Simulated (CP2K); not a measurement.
# ZrH4 (SMILES [H][Zr]([H])([H])[H]): PM6

Aim: the energy difference between two shapes of ZrH4 at PM6, from 2 runs. 

The calculation is run with CP2K 2026.2.

4 further runs of the same task are left out: 1 that didn't finish, 3 set aside as unsound or not needed.

**1. Starting point**

ZrH4 has 5 atoms, charge 0, and is taken as a singlet. SMILES: `[H][Zr]([H])([H])[H]`. The shape comes from GFN2-xTB, which is rough for such elements, and wasn't checked as a minimum.

Bond lengths: Zr1–H2 1.918 Å, Zr1–H3 1.918 Å, Zr1–H4 1.917 Å, Zr1–H5 1.919 Å. Angles: H2–Zr1–H3 109.6°, H2–Zr1–H4 109.7°, H2–Zr1–H5 109.3°, H3–Zr1–H4 109.7°, H3–Zr1–H5 109.2°, H4–Zr1–H5 109.4°.

**2. The energy at PM6**

Contents of molecule.pdb:

```
HETATM    1 Zr   MOL A   1       0.001   0.004   0.001  1.00  0.00          ZR
HETATM    2 H    MOL A   1       0.011  -0.019   1.919  1.00  0.00           H
HETATM    3 H    MOL A   1       1.805   0.009  -0.651  1.00  0.00           H
HETATM    4 H    MOL A   1      -0.916   1.568  -0.623  1.00  0.00           H
HETATM    5 H    MOL A   1      -0.900  -1.562  -0.646  1.00  0.00           H
END
```

Contents of calc.inp:

```
&GLOBAL
    PROJECT_NAME calc
    RUN_TYPE ENERGY
    PRINT_LEVEL MEDIUM
&END

&FORCE_EVAL
    METHOD Quickstep
    &DFT
        CHARGE 0
        MULTIPLICITY 1
        &QS
            METHOD PM6
            EPS_DEFAULT 1.0E-10
            &SE
                &COULOMB
                    CUTOFF [angstrom] 50
                    RC_RANGE [angstrom] 0
                &END
                &EXCHANGE
                    CUTOFF [angstrom] 50
                    RC_RANGE [angstrom] 0
                &END
            &END
        &END
        &POISSON
            PERIODIC NONE
            POISSON_SOLVER ANALYTIC
        &END
        &SCF
            SCF_GUESS ATOMIC
            EPS_SCF 1.0E-06
            MAX_SCF 100
            ADDED_MOS 4
            &DIAGONALIZATION
                ALGORITHM STANDARD
            &END
            &MIXING
                METHOD DIRECT_P_MIXING
                ALPHA 0.4
            &END
            &SMEAR ON
                METHOD FERMI_DIRAC
                ELECTRONIC_TEMPERATURE [K] 300
            &END
        &END
        &PRINT
            &MOMENTS
                PERIODIC F
                REFERENCE COM
                MAX_MOMENT 1
            &END
            &MO ON
                ENERGIES T
                OCCUPATION_NUMBERS T
                NDIGITS 6
                &EACH
                    QS_SCF 0
                &END
                ADD_LAST NUMERIC
            &END
            &HIRSHFELD OFF
            &END
        &END
    &END
    &SUBSYS
        &CELL
            ABC [angstrom] 18.7 19.1 18.6
            PERIODIC NONE
        &END
        &TOPOLOGY
            COORD_FILE_NAME molecule.pdb
            COORD_FILE_FORMAT PDB
            CONN_FILE_FORMAT OFF
            &CENTER_COORDINATES
            &END
        &END
    &END
&END
```

Launch:

```
$ OMP_NUM_THREADS=1 cp2k.psmp -i calc.inp > calc.out 2>&1
```

Standard output:

```text
CP2K| version string:                                       CP2K version 2026.2
[...]
 GLOBAL| Method name                                                        CP2K
[...]
 GLOBAL| Run type                                                         ENERGY
[...]
                             - Atoms:                                          5
[...]
                             - Spherical basis functions:                     13
[...]
 Number of electrons:                                                          8
[...]
     1 P_Mix/Diag. 0.40E+00    0.0     0.56667233        -2.5825838559 -2.58E+00
[...]
    24 DIIS/Diag.  0.17E-06    0.0     0.00000031        -3.9896801981 -4.25E-12
  *** SCF run converged in    24 steps ***
  Core-core repulsion energy [eV]:                            120.08882442273553
  Core Hamiltonian energy [eV]:                              -142.24362070734455
  Two-electron integral energy [eV]:                         -172.81984610376915
  Electronic energy [eV]:                                    -228.65354375922917
  Electronic entropic energy:                                  -0.00000000000000
  Fermi energy:                                                -0.04958531310428
  Total energy [eV]:                                         -108.56471933649360
  Atomic reference energy [eV]:                               112.89920218781629
  Heat of formation [kcal/mol]:                                99.95555703893282
[...]
 SE_DIPOLE| Moment [Debye]         -0.01288983      -0.06030930      -0.01591409
 SE_DIPOLE| Derivative [a.u.]       0.00000000       0.00000000       0.00000000
 ENERGY| Total FORCE_EVAL ( QS ) energy [hartree]             -3.989680198140165
[...]
```

It took 0.93 s on 1 thread of Intel Xeon Platinum 8488C (Sapphire Rapids), shared host; peak memory 0.19 GiB.

**3. The distorted shape**

Contents of molecule.pdb:

```
HETATM    1 Zr   MOL A   1       0.030   0.028   0.001  1.00  0.00          ZR
HETATM    2 H    MOL A   1      -0.024  -0.040   1.929  1.00  0.00           H
HETATM    3 H    MOL A   1       1.787   0.011  -0.635  1.00  0.00           H
HETATM    4 H    MOL A   1      -0.909   1.569  -0.647  1.00  0.00           H
HETATM    5 H    MOL A   1      -0.908  -1.561  -0.680  1.00  0.00           H
END
```

Contents of mol.inp:

```
&GLOBAL
    PROJECT_NAME mol
    RUN_TYPE ENERGY
    PRINT_LEVEL MEDIUM
&END GLOBAL

&FORCE_EVAL
    METHOD QS
    &DFT
        ! Quickstep
        &QS
            METHOD PM6
            EPS_DEFAULT 1.0E-10
            &SE
                &COULOMB
                    CUTOFF [angstrom] 50
                    RC_RANGE [angstrom] 0
                &END COULOMB
                &EXCHANGE
                    CUTOFF [angstrom] 50
                    RC_RANGE [angstrom] 0
                &END EXCHANGE
            &END SE
        &END QS
        ! no periodic images
        &POISSON
            PERIODIC NONE
            POISSON_SOLVER ANALYTIC
        &END POISSON
        ! self-consistent field
        &SCF
            SCF_GUESS ATOMIC
            EPS_SCF 1.0E-06
            MAX_SCF 100
            ADDED_MOS 4
            &DIAGONALIZATION
                ALGORITHM STANDARD
            &END DIAGONALIZATION
            &MIXING
                METHOD DIRECT_P_MIXING
                ALPHA 0.4
            &END MIXING
            &SMEAR ON
                METHOD FERMI_DIRAC
                ELECTRONIC_TEMPERATURE [K] 300
            &END SMEAR
        &END SCF
        &PRINT
            &MOMENTS
                PERIODIC F
                REFERENCE COM
                MAX_MOMENT 1
            &END MOMENTS
            &MO ON
                ENERGIES T
                OCCUPATION_NUMBERS T
                NDIGITS 6
                &EACH
                    QS_SCF 0
                &END EACH
                ADD_LAST NUMERIC
            &END MO
            &HIRSHFELD OFF
            &END HIRSHFELD
        &END PRINT
    &END DFT
    ! atoms, cell and kinds
    &SUBSYS
        &CELL
            ABC 18.7 19.1 18.6
            PERIODIC NONE
        &END CELL
        &TOPOLOGY
            COORD_FILE_NAME molecule.pdb
            COORD_FILE_FORMAT PDB
            CONN_FILE_FORMAT OFF
            &CENTER_COORDINATES
            &END CENTER_COORDINATES
        &END TOPOLOGY
    &END SUBSYS
&END FORCE_EVAL
```

Launch:

```
$ OMP_NUM_THREADS=1 cp2k.psmp -i mol.inp > mol.out 2>&1
```

Standard output:

```text
CP2K| version string:                                       CP2K version 2026.2
[...]
 GLOBAL| Method name                                                        CP2K
[...]
 GLOBAL| Run type                                                         ENERGY
[...]
                             - Atoms:                                          5
[...]
                             - Spherical basis functions:                     13
[...]
 Number of electrons:                                                          8
[...]
     1 P_Mix/Diag. 0.40E+00    0.0     0.56513834        -2.5832980798 -2.58E+00
[...]
    26 DIIS/Diag.  0.11E-06    0.0     0.00000037        -3.9883290309 -3.38E-13
  *** SCF run converged in    26 steps ***
  Core-core repulsion energy [eV]:                            119.99074613387208
  Core Hamiltonian energy [eV]:                              -142.21411934612036
  Two-electron integral energy [eV]:                         -172.60915798567490
  Electronic energy [eV]:                                    -228.51869833895779
  Electronic entropic energy:                                  -0.00000000000000
  Fermi energy:                                                -0.04968556412151
  Total energy [eV]:                                         -108.52795220508571
  Atomic reference energy [eV]:                               112.89920218781629
  Heat of formation [kcal/mol]:                               100.80342729858266
[...]
 SE_DIPOLE| Moment [Debye]         -0.34980880      -0.30514769      -0.15388140
 SE_DIPOLE| Derivative [a.u.]       0.00000000       0.00000000       0.00000000
 ENERGY| Total FORCE_EVAL ( QS ) energy [hartree]             -3.988329030863936
[...]
```

It took 0.93 s on 1 thread of Intel Xeon Platinum 8488C (Sapphire Rapids), shared host; peak memory 0.19 GiB.

**4. Outcome**

Level: PM6.

| quantity | value |
| --- | --- |
| first shape: total energy | -3.98968 Eh |
| first shape: dipole moment | 0.06 D |
| first shape: HOMO energy | -7.90 eV |
| first shape: LUMO energy | -0.42 eV |
| first shape: HOMO–LUMO gap | 7.49 eV |
| first shape: heat of formation | 100.0 kcal/mol |
| distorted shape: total energy | -3.98833 Eh |
| distorted shape: dipole moment | 0.49 D |
| distorted shape: HOMO energy | -7.90 eV |
| distorted shape: LUMO energy | -0.43 eV |
| distorted shape: HOMO–LUMO gap | 7.47 eV |
| distorted shape: heat of formation | 100.8 kcal/mol |
| energy change with the atoms displaced | 0.037 eV |

**Reading.** With the atoms displaced the energy rises by 0.04 eV (0.8 kcal/mol). The first shape isn't relaxed at this level, so the change isn't measured from a minimum.
